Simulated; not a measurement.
A first try at a table of relaxed lattice constants and trends of a series on the CsCl structure: ZrSc, ScMo, ScPd, using the program's Python interface.

`zrsc_series.py`:
```python
import warnings

import dft
import numpy as np


def cscl(A, B, a):
    return (
        dft.Lattice.cubic(a)
        .space_group(221)
        .atom(A, [0, 0, 0])
        .atom(B, [0.5, 0.5, 0.5])
    )


def ground_state(name, crystal, relax=True):
    calc = (
        crystal.calculation()
        .basis(-420)
        .functional('lda')
        .kpoints(spacing=0.14)
        .occupations('gaussian', width=0.1)
        .stress()
        .band_table()
    )
    if relax:
        calc = calc.relax(force_tolerance=0.02, max_steps=30, cell=True)
    return calc.run(threads=1)

def bulk_modulus(name, outcome, step=0.015):
    # B = -V dP/dV from the pressures of two uniformly scaled cells, atoms held at their fractions
    pressure = []
    for factor in (1 - step, 1.0, 1 + step):
        cell = dft.Crystal(lattice=dft.Lattice.of(outcome.lattice.cell_ang * factor ** (1 / 3)))
        for site in outcome.report['lattice']['sites']:
            cell = cell.atom(site['symbol'], site['position_frac'])
        pressure.append(np.trace(ground_state(name, cell, relax=False).report['stress_gpa']) / 3)
    slope, bend = (pressure[0] - pressure[2]) / (2 * step), abs(pressure[0] + pressure[2] - 2 * pressure[1])
    # a jump of mesh or basis between the cells shows as a kink: no modulus then
    return float(slope) if bend < 12 * step**2 * abs(slope) + 0.15 and abs(pressure[1]) < 1.5 else float('nan')


def volume_per_atom(outcome):
    return abs(np.linalg.det(outcome.lattice.cell_ang)) / len(outcome.lattice.sites)

warnings.simplefilter('ignore', dft.DeckWarning)

phases = {}
phases['ZrSc'] = cscl('Sc', 'Zr', 3.87)
phases['ScMo'] = cscl('Sc', 'Mo', 3.64)
phases['ScPd'] = cscl('Sc', 'Pd', 3.47)

done = {}
for name, crystal in phases.items():
    done[name] = ground_state(name, crystal)
    print(f'{name}: {done[name].report["energy_sigma0_ev"]:.4f} eV, {len(done[name].lattice.sites)} atoms')

rows = [(name, float(np.linalg.norm(o.lattice.cell_ang[0])), volume_per_atom(o), bulk_modulus(name, o)) for name, o in done.items()]
print('| compound | a (A) | V (A^3/atom) | B (GPa) |')
print('| --- | --- | --- | --- |')
for row in rows:
    print(f'| {row[0]} | {row[1]:.3f} | {row[2]:.3f} | {row[3]:.0f} |')
```

`python zrsc_series.py` gives:
```text
Traceback (most recent call last):
  File "zrsc_series.py", line 55, in <module>
    done[name] = ground_state(name, crystal)
                 ~~~~~~~~~~~~^^^^^^^^^^^^^^^
  File "zrsc_series.py", line 28, in ground_state
    return calc.run(threads=1)
           ~~~~~~~~^^^^^^^^^^^
  ...
dft.RefusalError: invalid value for `basis.ecutwfc`: must be finite and > 0; got -420 eV
```
(Library frames cut from the traceback.)

Why does it end like this?

The fault: the cutoff is negative. Mended:

```diff
--- before
+++ after
@@ -18,3 +18,3 @@
         crystal.calculation()
-        .basis(-420)
+        .basis(420)
         .functional('lda')
```

With that change:

```console
$ python zrsc_series.py
ZrSc: -6166.2177 eV, 2 atoms
ScMo: -6931.1787 eV, 2 atoms
ScPd: -8935.4387 eV, 2 atoms
| compound | a (A) | V (A^3/atom) | B (GPa) |
| --- | --- | --- | --- |
| ZrSc | 3.502 | 21.469 | 79 |
| ScMo | 3.234 | 16.910 | 135 |
| ScPd | 3.229 | 16.836 | 137 |
```

Reading the output:
- Total energies depend on the potentials; only differences at equal settings carry meaning.
- The run is spin-unpolarised.
- The bulk modulus is taken at fixed shape and positions, an upper value where these are free.
- Pressure is positive in compression.
- The cells are built on a prototype by substitution; a member may or may not take this structure in nature.
- Run time: 98 s on 1 thread of Arm Neoverse V2, with other jobs on the host, peak memory 0.46 GiB.
